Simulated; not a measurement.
# Mg2Au: which structure is lowest, part 2 of 4

Which of 2 starting structures gives the lowest energy for Mg2Au? Each is relaxed alike.

DFT PBE, scalar-relativistic, plane waves, PAW. Earlier steps stand in the parts before.

**3. A loose first relaxation (candidate A)**

File input.yaml:

```yaml
crystal:
  lattice:
    - [-2.264294368, 2.264294368, 5.6915446809]
    - [2.264294368, -2.264294368, 5.6915446809]
    - [2.264294368, 2.264294368, -5.6915446809]
  atoms:
    - { symbol: Mg, position: [0.2066, 0.2066, 0.0] }
    - { symbol: Mg, position: [0.9566, 0.4566, 0.5] }
    - { symbol: Mg, position: [0.5434, 0.0434, 0.5] }
    - { symbol: Mg, position: [0.7934, 0.7934, 0.0] }
    - { symbol: Au, position: [0.0, 0.0, 0.0] }
    - { symbol: Au, position: [0.75, 0.25, 0.5] }
basis:
  ecutwfc: 420
kpoints:
  mp_grid: { grid: [6, 6, 6] }
hamiltonian:
  xc: pbe
scf:
  occupations: { method: gaussian, width: 0.1 }
  lower_state_search: "off"
output:
  forces: true
  stress: true
  eigenvalues: true
relax:
  adjacent_minimum: "off"
  f_tol: 0.04
  max_steps: 70
  cell: { stress_tol: 0.4 }
```

Started as:

```console
$ dft run input.yaml --threads 1 --pin off --max-ram 2560MiB --backend cpu --events-out ev --progress --plain --runs-dir out
```

What it wrote:

```text
Warning: RAYON_NUM_THREADS=1 ignored (pool sized by the plan → 1); use --threads N
basis.fft_grid_basis auto: the FFT boxes are laid along the combinations [[1, 0, 1], [0, 1, 1], [0, 0, 1]] of the cell's own vectors, 4.529, 4.529 and 6.531 Å long. The dense box has 32×32×45 points. Along the cell's own vectors, as sized, it would have 45×45×45, 1.98 times as many. Of the 16 symmetry operations that the crystal satisfies within crystal.symmetry.tolerance (time reversal apart; of a slab, those that keep its plane) the dense box along the cell's own vectors carries 16, and the one as laid loses 12 of those. basis.fft_grid_basis: typed keeps the cell's own vectors: state it where this run's energies or levels are differenced outside the engine with another run's, or held beside a run that keeps those vectors.
Engine: dft, x86_64-unknown-linux-gnu
Pseudopotentials: kind: paw
Pseudopotential: Mg, paw, valence charge 10, recommended cutoff 420 eV (normal), Mg.paw
Pseudopotential: Au, paw, valence charge 19, recommended cutoff 420 eV (normal), Au.paw
Functional definition: PBE
  parameter kappa = 0.804
  parameter beta = 0.06672455060314922
  exchange = pbe_x(kappa = kappa, mu = beta*pi^2/3)
  correlation = pbe_c(beta = beta)
Crystal: 6 atoms, lattice volume = 116.723 Å³
Basis set: ecut = 420 eV, 2299 PW (Γ), FFT grids on a1+a3, a2+a3, a3, exchange–correlation on 64×64×90 points (8 copies of the dense FFT grid, shifted against one another)
Bands: 47, of which v1, the nominal top of the filled ones, is band 39 counted from 1 (38 counted from 0)
Symmetry: 16 space group operations
Space group: I41/amd (ITA 141), of the structure as read, at distance tolerance 4.9e-5 Å
k-points: 30 of 216
Non-local potential: Mg, projectors of the file, l = 0: 3, l = 1: 2, l = 2: 1
Non-local potential: Au, projectors of the file, l = 0: 3, l = 1: 2, l = 2: 2, l = 3: 1
PAW form: soft (Blöchl's): semilocal exchange-correlation on the pseudo side does not see the compensation charge
PAW one-centre angular grid: Mg, 110 points (default); XC on 64 Gauss nodes
PAW one-centre angular grid: Au, 590 points (default); XC on 64 Gauss nodes
Initial density: superposition of atomic densities (neutral atoms: chi_scale 0, normalization atom), corrected by the library's trained network
Initial wavefunctions: pseudopotential atomic-orbital guess
Functional: x = pbe(κ = 0.804, μ = 0.2195149727645171), c = pbe(β = 0.06672455060314922)
SCF iter   1: F=—  HF=-33990.397048 eV  |F-HF|=—  |Δ(HF+E_count)|=         —  Δρ=2.50e-3  dr2=9.51e-3  ethr=1.77e-3  ⟨swp⟩=9.2  Hψ=5934  notcnv=0  defer=7
preconditioner: auto → LDOS  [metal: Δε(μ)=0.046 eV  Ē_g=9.249 eV  σ=0.100 eV  W_gap=0.26  n_scr=32 (ndim 8)  ℏωp=18.8 eV  f_vac=0.024  D(μ)=2.83/eV (n_scr^D=14)  β→1.0]
SCF iter   2: F=—  HF=-33990.396022 eV  |F-HF|=—  |Δ(HF+E_count)|=   1.03e-3  Δρ=1.65e-3  dr2=2.78e-3  ethr=1.22e-5  ⟨swp⟩=2.0  Hψ=2582  notcnv=0  defer=9
SCF iter   3: F=—  HF=-33990.395477 eV  |F-HF|=—  |Δ(HF+E_count)|=   5.46e-4  Δρ=4.88e-4  dr2=3.38e-4  ethr=3.56e-6  ⟨swp⟩=2.0  Hψ=2366  notcnv=0  defer=9
SCF iter   4: F=—  HF=-33990.395400 eV  |F-HF|=—  |Δ(HF+E_count)|=   7.70e-5  Δρ=9.35e-5  dr2=1.56e-5  ethr=4.34e-7  ⟨swp⟩=2.0  Hψ=1711  notcnv=0  defer=9
SCF iter   5: F=—  HF=-33990.395382 eV  |F-HF|=—  |Δ(HF+E_count)|=   1.77e-5  Δρ=1.64e-5  dr2=3.04e-7  ethr=2.00e-8  ⟨swp⟩=2.0  Hψ=1785  notcnv=0  defer=9
SCF iter   6: F=-33990.395382 eV  HF=-33990.395382 eV  |F-HF|=4.00e-9  |Δ(HF+E_count)|=   1.53e-7  Δρ=2.65e-6  dr2=5.68e-9  ethr=1.28e-10  ⟨swp⟩=10.3  Hψ=5895  notcnv=0
SCF 1 converged in 6 iterations: F = -33990.395382 eV  dr2 = 5.68e-9
relax step   1: F+E_penalty+E_count = -33990.39538202 eV  Δ(F+E_penalty+E_count) = +0.000e0 eV  max|allowed force component| = 1.558e0 eV/Å  Δτ_max = 0.0000 Å  P = +36.344 GPa  Ω = 116.723 Å³  (6 SCF iters, dr2 threshold 1.00e-7 eV, accepted)
Crystal: 6 atoms, lattice volume = 133.157 Å³
Basis set: ecut = 420 eV, 2587 PW (Γ), FFT grids on a1+a3, a2+a3, a3, exchange–correlation on 64×64×90 points (8 copies of the dense FFT grid, shifted against one another)
Initial density: handed on by an earlier stage of this run
Initial wavefunctions: those handed on with the density
iter 1 solved again at ethr=4.23e-4 eV; its pass at ethr=3.10e-3 eV (dr2=3.30e-1 eV) is discarded
SCF iter   1: F=—  HF=-33993.377549 eV  |F-HF|=—  |Δ(HF+E_count)|=         —  Δρ=1.27e-2  dr2=3.35e-1  ethr=4.23e-4  ⟨swp⟩=1.2  Hψ=7436  notcnv=0
preconditioner: auto → LDOS  [metal: Δε(μ)=0.073 eV  Ē_g=8.731 eV  σ=0.100 eV  W_gap=0.39  n_scr=32 (ndim 8)  ℏωp=17.6 eV  f_vac=0.066  D(μ)=2.66/eV (n_scr^D=14)  β→1.0]
SCF iter   2: F=—  HF=-33993.322457 eV  |F-HF|=—  |Δ(HF+E_count)|=   5.51e-2  Δρ=1.30e-2  dr2=2.28e-1  ethr=4.23e-4  ⟨swp⟩=3.2  Hψ=2839  notcnv=0
SCF iter   3: F=—  HF=-33993.268955 eV  |F-HF|=—  |Δ(HF+E_count)|=   5.35e-2  Δρ=2.25e-3  dr2=9.69e-3  ethr=2.93e-4  ⟨swp⟩=2.0  Hψ=2723  notcnv=0  defer=72
SCF iter   4: F=—  HF=-33993.266688 eV  |F-HF|=—  |Δ(HF+E_count)|=   2.27e-3  Δρ=4.34e-4  dr2=2.26e-4  ethr=1.24e-5  ⟨swp⟩=2.0  Hψ=1759  notcnv=0  defer=72
SCF iter   5: F=—  HF=-33993.266691 eV  |F-HF|=—  |Δ(HF+E_count)|=   3.89e-6  Δρ=1.10e-4  dr2=9.27e-6  ethr=2.90e-7  ⟨swp⟩=2.0  Hψ=2156  notcnv=0  defer=72
SCF iter   6: F=-33993.266699 eV  HF=-33993.266699 eV  |F-HF|=2.82e-7  |Δ(HF+E_count)|=   7.79e-6  Δρ=1.94e-5  dr2=5.40e-7  ethr=7.69e-10  ⟨swp⟩=8.3  Hψ=7225  notcnv=0
SCF 2 converged in 6 iterations: F = -33993.266699 eV  dr2 = 5.40e-7
relax step   2: F+E_penalty+E_count = -33993.26669949 eV  Δ(F+E_penalty+E_count) = -2.871e0 eV  max|allowed force component| = 7.631e-1 eV/Å  Δτ_max = 0.0394 Å  P = +17.709 GPa  Ω = 133.157 Å³  energy of the carried Pulay correction = -2.872e-3 eV  (6 SCF iters, dr2 threshold 6.00e-7 eV, accepted)
Crystal: 6 atoms, lattice volume = 148.895 Å³
Basis set: ecut = 420 eV, 2905 PW (Γ), FFT grids on a1+a3, a2+a3, a3, exchange–correlation on 64×64×90 points (8 copies of the dense FFT grid, shifted against one another)
iter 1 solved again at ethr=4.10e-4 eV; its pass at ethr=3.10e-3 eV (dr2=3.20e-1 eV) is discarded
SCF iter   1: F=—  HF=-33994.700768 eV  |F-HF|=—  |Δ(HF+E_count)|=         —  Δρ=1.21e-2  dr2=3.23e-1  ethr=4.10e-4  ⟨swp⟩=1.2  Hψ=7497  notcnv=0
preconditioner: auto → LDOS  [metal: Δε(μ)=0.066 eV  Ē_g=8.054 eV  σ=0.100 eV  W_gap=0.36  n_scr=32 (ndim 8)  ℏωp=16.7 eV  f_vac=0.080  D(μ)=2.58/eV (n_scr^D=10)  β→1.0]
SCF iter   2: F=—  HF=-33994.672272 eV  |F-HF|=—  |Δ(HF+E_count)|=   2.85e-2  Δρ=1.35e-2  dr2=2.95e-1  ethr=4.10e-4  ⟨swp⟩=3.0  Hψ=2788  notcnv=0
SCF iter   3: F=—  HF=-33994.600125 eV  |F-HF|=—  |Δ(HF+E_count)|=   7.21e-2  Δρ=1.69e-3  dr2=6.58e-3  ethr=3.78e-4  ⟨swp⟩=2.0  Hψ=2265  notcnv=0  defer=67
SCF iter   4: F=—  HF=-33994.598948 eV  |F-HF|=—  |Δ(HF+E_count)|=   1.18e-3  Δρ=3.72e-4  dr2=1.81e-4  ethr=8.43e-6  ⟨swp⟩=2.0  Hψ=1776  notcnv=0  defer=67
SCF iter   5: F=—  HF=-33994.599001 eV  |F-HF|=—  |Δ(HF+E_count)|=   5.31e-5  Δρ=7.75e-5  dr2=6.84e-6  ethr=2.32e-7  ⟨swp⟩=2.0  Hψ=1789  notcnv=0  defer=67
SCF iter   6: F=-33994.599008 eV  HF=-33994.599008 eV  |F-HF|=7.42e-9  |Δ(HF+E_count)|=   6.31e-6  Δρ=1.65e-5  dr2=3.83e-7  ethr=7.69e-10  ⟨swp⟩=10.3  Hψ=6654  notcnv=0
SCF 3 converged in 6 iterations: F = -33994.599008 eV  dr2 = 3.83e-7
relax step   3: F+E_penalty+E_count = -33994.59900757 eV  Δ(F+E_penalty+E_count) = -1.332e0 eV  max|allowed force component| = 3.390e-1 eV/Å  Δτ_max = 0.0552 Å  P = +7.019 GPa  Ω = 148.895 Å³  energy of the carried Pulay correction = -5.292e-3 eV  (6 SCF iters, dr2 threshold 6.00e-7 eV, accepted)
[... from here on, the SCF cycles and remarks between the steps are left out ...]
relax step   4: F+E_penalty+E_count = -33995.00992880 eV  Δ(F+E_penalty+E_count) = -4.109e-1 eV  max|allowed force component| = 1.105e-1 eV/Å  Δτ_max = 0.1124 Å  P = +1.101 GPa  Ω = 159.210 Å³  energy of the carried Pulay correction = -6.731e-3 eV  (7 SCF iters, dr2 threshold 6.00e-7 eV, accepted)
relax step   5: F+E_penalty+E_count = -33995.05623964 eV  Δ(F+E_penalty+E_count) = -4.631e-2 eV  max|allowed force component| = 5.051e-2 eV/Å  Δτ_max = 0.1071 Å  P = -0.431 GPa  Ω = 158.724 Å³  energy of the carried Pulay correction = -6.665e-3 eV  (6 SCF iters, dr2 threshold 6.00e-7 eV, accepted)
relax step   6: F+E_penalty+E_count = -33995.09988383 eV  Δ(F+E_penalty+E_count) = -4.364e-2 eV  max|allowed force component| = 5.315e-2 eV/Å  Δτ_max = 0.1500 Å  P = -1.066 GPa  Ω = 153.605 Å³  energy of the carried Pulay correction = -5.962e-3 eV  (7 SCF iters, dr2 threshold 5.71e-7 eV, accepted)
relax step   7: F+E_penalty+E_count = -33995.15765932 eV  Δ(F+E_penalty+E_count) = -5.778e-2 eV  max|allowed force component| = 6.678e-2 eV/Å  Δτ_max = 0.1517 Å  P = -0.631 GPa  Ω = 145.867 Å³  energy of the carried Pulay correction = -4.849e-3 eV  (8 SCF iters, dr2 threshold 6.00e-7 eV, accepted)
relax step   8: F+E_penalty+E_count = -33994.95590473 eV  Δ(F+E_penalty+E_count) = +2.018e-1 eV  max|allowed force component| = 8.356e-2 eV/Å  Δτ_max = 0.0778 Å  P = +5.306 GPa  Ω = 131.717 Å³  energy of the carried Pulay correction = -2.635e-3 eV  (7 SCF iters, dr2 threshold 6.00e-7 eV, rejected (line search))
relax step   9: F+E_penalty+E_count = -33995.17467291 eV  Δ(F+E_penalty+E_count) = -1.701e-2 eV  max|allowed force component| = 1.571e-2 eV/Å  Δτ_max = 0.0752 Å  P = -0.059 GPa  Ω = 141.925 Å³  energy of the carried Pulay correction = -4.256e-3 eV  (9 SCF iters, accepted)
relax step  10: F+E_penalty+E_count = -33995.17387838 eV  Δ(F+E_penalty+E_count) = +7.945e-4 eV  max|allowed force component| = 1.369e-2 eV/Å  Δτ_max = 0.0759 Å  P = -0.037 GPa  Ω = 139.021 Å³  energy of the carried Pulay correction = -3.808e-3 eV  (9 SCF iters, rejected (line search))
relax step  11: F+E_penalty+E_count = -33995.17656487 eV  Δ(F+E_penalty+E_count) = -1.892e-3 eV  max|allowed force component| = 3.215e-3 eV/Å  Δτ_max = 0.0413 Å  P = +0.033 GPa  Ω = 140.280 Å³  energy of the carried Pulay correction = -4.003e-3 eV  (8 SCF iters, accepted)
relax step  12: F+E_penalty+E_count = -33995.22909876 eV  Δ(F+E_penalty+E_count) = -5.253e-2 eV  max|allowed force component| = 4.919e-3 eV/Å  Δτ_max = 0.0000 Å  P = +0.738 GPa  Ω = 140.280 Å³  stress off target by 1.11e0 GPa  SCF on the basis re-selected at this cell (its energy is not comparable with the rows above)  (6 SCF iters)
relax step  13: F+E_penalty+E_count = -33995.23683125 eV  Δ(F+E_penalty+E_count) = -7.732e-3 eV  max|allowed force component| = 7.789e-3 eV/Å  Δτ_max = 0.0060 Å  P = +0.220 GPa  Ω = 141.397 Å³  energy of the carried Pulay correction = -1.217e-4 eV  (5 SCF iters, dr2 threshold 6.00e-7 eV, accepted)
iter 1 solved again at ethr=1.71e-7 eV; its pass at ethr=3.10e-3 eV (dr2=1.34e-4 eV) is discarded
SCF iter   1: F=—  HF=-33995.236823 eV  |F-HF|=—  |Δ(HF+E_count)|=         —  Δρ=1.01e-4  dr2=6.48e-7  ethr=1.71e-7  ⟨swp⟩=3.0  Hψ=8884  notcnv=0
preconditioner: auto → Kerker (q_TF=auto, 2.471 Å⁻¹)  [metal: Δε(μ)=0.073 eV  Ē_g=7.185 eV  σ=0.100 eV  W_gap=0.38  n_scr=34 (ndim 8)  ℏωp=17.1 eV  f_vac=0.000  D(μ)=1.90/eV (n_scr^D=10)]
SCF iter   2: F=—  HF=-33995.236910 eV  |F-HF|=—  |Δ(HF+E_count)|=   8.76e-5  Δρ=5.17e-5  dr2=2.76e-7  ethr=8.31e-10  ⟨swp⟩=2.0  Hψ=1737  notcnv=0
SCF iter   3: F=—  HF=-33995.236938 eV  |F-HF|=—  |Δ(HF+E_count)|=   2.77e-5  Δρ=4.09e-6  dr2=3.76e-8  ethr=3.54e-10  ⟨swp⟩=1.4  Hψ=1423  notcnv=0
SCF iter   4: F=-33995.236938 eV  HF=-33995.236938 eV  |F-HF|=5.80e-9  |Δ(HF+E_count)|=   6.46e-8  Δρ=1.35e-6  dr2=2.64e-9  ethr=4.92e-12  ⟨swp⟩=5.3  Hψ=5504  notcnv=0
SCF 14 converged in 4 iterations: F = -33995.236938 eV  dr2 = 2.64e-9
relax step  14: F+E_penalty+E_count = -33995.23693809 eV  Δ(F+E_penalty+E_count) = -1.068e-4 eV  max|allowed force component| = 7.711e-3 eV/Å  Δτ_max = 0.0000 Å  P = +0.219 GPa  Ω = 141.397 Å³  stress off target by 2.58e-1 GPa  SCF on the basis re-selected at this cell (its energy is not comparable with the rows above)  (4 SCF iters)
basis re-selected at this cell: Δ(F+E_penalty+E_count) = -1.068e-4 eV, ΔP = -0.001 GPa vs the last step (what re-selecting the basis moved, of the pressure what is left beyond the Pulay correction that the steps carried, after the strain that the cell walked since its last selection, with what the two solves' SCF thresholds leave and, on support functions, any second-order correction that the steps lacked; it is no measure of the basis error at this ecutwfc). This SCF's stress stands 2.58e-1 GPa from its target on what of the cell is left free (relax.cell.stress_tol is 4.00e-1 GPa) and its largest allowed force component is 7.71e-3 eV/Å (relax.f_tol is 4.00e-2 eV/Å): within both
SCF converged after 4 iterations
Free energy (F): -33995.236938 eV
Harris-Foulkes:  -33995.236938 eV  (|F-HF|=5.80e-9)
Internal energy: -33995.227455 eV  (E = F + TS)
E sigma→0 (E₀):  -33995.232196 eV
Entropy (-TS):   -0.009483 eV (-1.581 meV/atom)
Fermi energy:    8.242761 eV
--- Per-component energies (eV) ---
  E_band       = -2230.629672
  E_kinetic    = 1511.514438
  E_local      = -12427.512079  (includes V_loc(G=0)·N_el)
  E_nonlocal   = 525.088360
  E_hartree    = 4848.291575
  E_xc         = -571.582875
  E_vxc        = -699.450767  (∫ρ·V_xc dr)
  E_paw        = -20582.478484  (= ΣΔE_a)
  E_vpaw       = -836.855458  (= ΣTr[D̂ρ^β])
  E_aug_tail   = 0.002812  (compensation charges beyond the density's cutoff)
  E_ewald      = -7298.551202
  E_smearing   = -0.009483  (= −TS)
  E_closure    = 0.000000  (closes the sum)
  Σ components = -33995.236938   (vs F -33995.236938, Δ=0.00e0)
--- Forces (eV/Å), atoms counted from 1 ---
  atom   1  Mg     0.00000000     0.00000000     0.00771067
  atom   2  Mg     0.00000000    -0.00000000     0.00771067
  atom   3  Mg     0.00000000     0.00000000    -0.00771067
  atom   4  Mg    -0.00000000    -0.00000000    -0.00771067
  atom   5  Au     0.00000000     0.00000000     0.00000000
  atom   6  Au    -0.00000000     0.00000000     0.00000000
  max |Σ_I F_I| component: 1.30e-17 eV/Å
--- Stress (GPa, compression-positive) ---
        0.257755       0.000000       0.000000
        0.000000       0.257755       0.000000
        0.000000       0.000000       0.141371
  P = ⅓ Tr σ = 0.2190 GPa (2.190 kbar)
--- Band table (eV; the first three rows and the last of 30) ---
  k-point 0: bands = ["-97.7346", "-97.7344", "-67.8415", "-67.8412", "-67.8410", "-67.8409", "-49.1717", "-49.1717", "-49.1694", "-49.1694", "-49.1349", "-49.1303", "-34.6234", "-34.6234", "-34.6186", "-34.6186", "-34.6015", "-34.5990", "-34.5984", "-34.5956", "-34.5717", "-34.5717", "-34.5713", "-34.5713", "0.8548", "2.8890", "3.0385", "3.1938", "3.4418", "3.4418", "3.4760", "3.7194", "3.8581", "3.8581", "3.9282", "6.1868", "7.3689", "8.2244", "8.7744", "8.7744", "9.0187", "9.0187", "9.8784", "9.9750", "10.0002", "11.8283", "11.8283"]
  k-point 1: bands = ["-97.7346", "-97.7345", "-67.8415", "-67.8412", "-67.8410", "-67.8409", "-49.1715", "-49.1714", "-49.1695", "-49.1695", "-49.1346", "-49.1306", "-34.6234", "-34.6228", "-34.6193", "-34.6186", "-34.6010", "-34.5989", "-34.5984", "-34.5959", "-34.5722", "-34.5720", "-34.5717", "-34.5714", "1.1437", "2.9677", "3.0977", "3.2230", "3.3058", "3.4905", "3.5501", "3.6371", "3.7157", "3.8165", "3.9974", "5.8204", "7.2526", "7.2843", "7.5740", "8.3281", "8.8500", "9.6666", "10.6912", "11.2330", "11.4804", "11.5880", "12.1847"]
  k-point 2: bands = ["-97.7345", "-97.7345", "-67.8413", "-67.8412", "-67.8411", "-67.8410", "-49.1710", "-49.1709", "-49.1699", "-49.1698", "-49.1337", "-49.1314", "-34.6233", "-34.6214", "-34.6209", "-34.6190", "-34.5998", "-34.5987", "-34.5984", "-34.5969", "-34.5734", "-34.5732", "-34.5717", "-34.5715", "1.9521", "3.1267", "3.1522", "3.2220", "3.2687", "3.3606", "3.5673", "3.6035", "3.6516", "3.7893", "4.0443", "5.0558", "6.3254", "6.3830", "6.7494", "7.7177", "9.1898", "9.5113", "12.4231", "12.5832", "13.2426", "13.4997", "13.6751"]
  k-point 29: bands = ["-97.7345", "-97.7345", "-67.8414", "-67.8414", "-67.8410", "-67.8410", "-49.1720", "-49.1720", "-49.1691", "-49.1691", "-49.1326", "-49.1326", "-34.6235", "-34.6235", "-34.6185", "-34.6185", "-34.5998", "-34.5998", "-34.5974", "-34.5974", "-34.5720", "-34.5720", "-34.5710", "-34.5710", "2.2738", "2.2738", "2.7911", "2.7911", "3.3301", "3.3301", "3.7007", "3.7007", "3.8132", "3.8132", "4.1751", "4.1751", "6.9498", "6.9498", "7.7968", "7.7968", "12.0744", "12.0744", "12.0864", "12.0864", "13.0684", "13.0684", "13.9675"]
--- Relaxed structure (12 steps of the walk, 10 accepted, 2 SCFs on fresh bases) ---
  F+E_penalty+E_count = -33995.23693809 eV   max|allowed force component| = 7.711e-3 eV/Å   (the final SCF, on the basis selected at the relaxed cell)
  cell:  # Å, volume = 141.3975 Å³
    - [-2.6511070686911147, 2.6511070686911147, 5.029527272322598]
    - [2.6511070686911147, -2.6511070686911147, 5.029527272322598]
    - [2.6511070686911147, 2.6511070686911147, -5.029527272322598]
  atoms:
    - { symbol: Mg, position: [0.27145514495837847, 0.27145514495837847, -1.0591896311017178e-34] }
    - { symbol: Mg, position: [1.0214551449583784, 0.5214551449583784, 0.49999999999999994] }
    - { symbol: Mg, position: [0.47854485504162164, -0.021455144958378372, 0.5] }
    - { symbol: Mg, position: [0.728544855041622, 0.728544855041622, 6.274184196264064e-34] }
    - { symbol: Au, position: [-1.2191582940907331e-18, -1.2191582940907335e-18, -3.916178454484833e-34] }
    - { symbol: Au, position: [0.75, 0.25, 0.5] }
```

Run time: 2.5 min. Hardware: 1 thread of Intel Xeon at 2.70GHz, shared host; peak memory 0.49 GiB.

Relaxation path:

```csv
step,energy from step 1 (eV/cell),largest force component (eV/Å),pressure (GPa),volume (Å³)
1,0.0000,1.5576,36.34,116.72
2,-2.8713,0.7631,17.71,133.16
3,-4.2036,0.3390,7.02,148.89
4,-4.6145,0.1105,1.10,159.21
5,-4.6609,0.0505,-0.43,158.72
6,-4.7045,0.0531,-1.07,153.60
7,-4.7623,0.0668,-0.63,145.87
8,-4.5605,0.0836,5.31,131.72
9,-4.7793,0.0157,-0.06,141.93
10,-4.7785,0.0137,-0.04,139.02
11,-4.7812,0.0032,0.03,140.28
12,-4.8337,0.0049,0.74,140.28
13,-4.8414,0.0078,0.22,141.40
14,-4.8416,0.0077,0.22,141.40
```

Step 1 is the start. Steps 12, 14 each repeat the geometry before them on a plane-wave basis chosen anew, so the energy can jump there without any move. Steps 8, 10 were tried and not accepted.

Lengths and angles in the start's conventional setting:

|  | before | after | change |
| --- | --- | --- | --- |
| a (Å) | 4.529 | 5.302 | +17.1 % |
| b (Å) | 4.529 | 5.302 | +17.1 % |
| c (Å) | 11.383 | 10.059 | -11.6 % |
| volume (Å³/atom) | 19.45 | 23.57 | +21.1 % |
| shortest distance (Å) | 2.318 | 2.660 | +14.8 % |
| space group (0.01 Å) | I4_1/amd | I4_1/amd | same |

Forces and stress were held to the start's 16 operations: a distortion of lower symmetry was not tested.

(Part 2 of 4 ends here.)
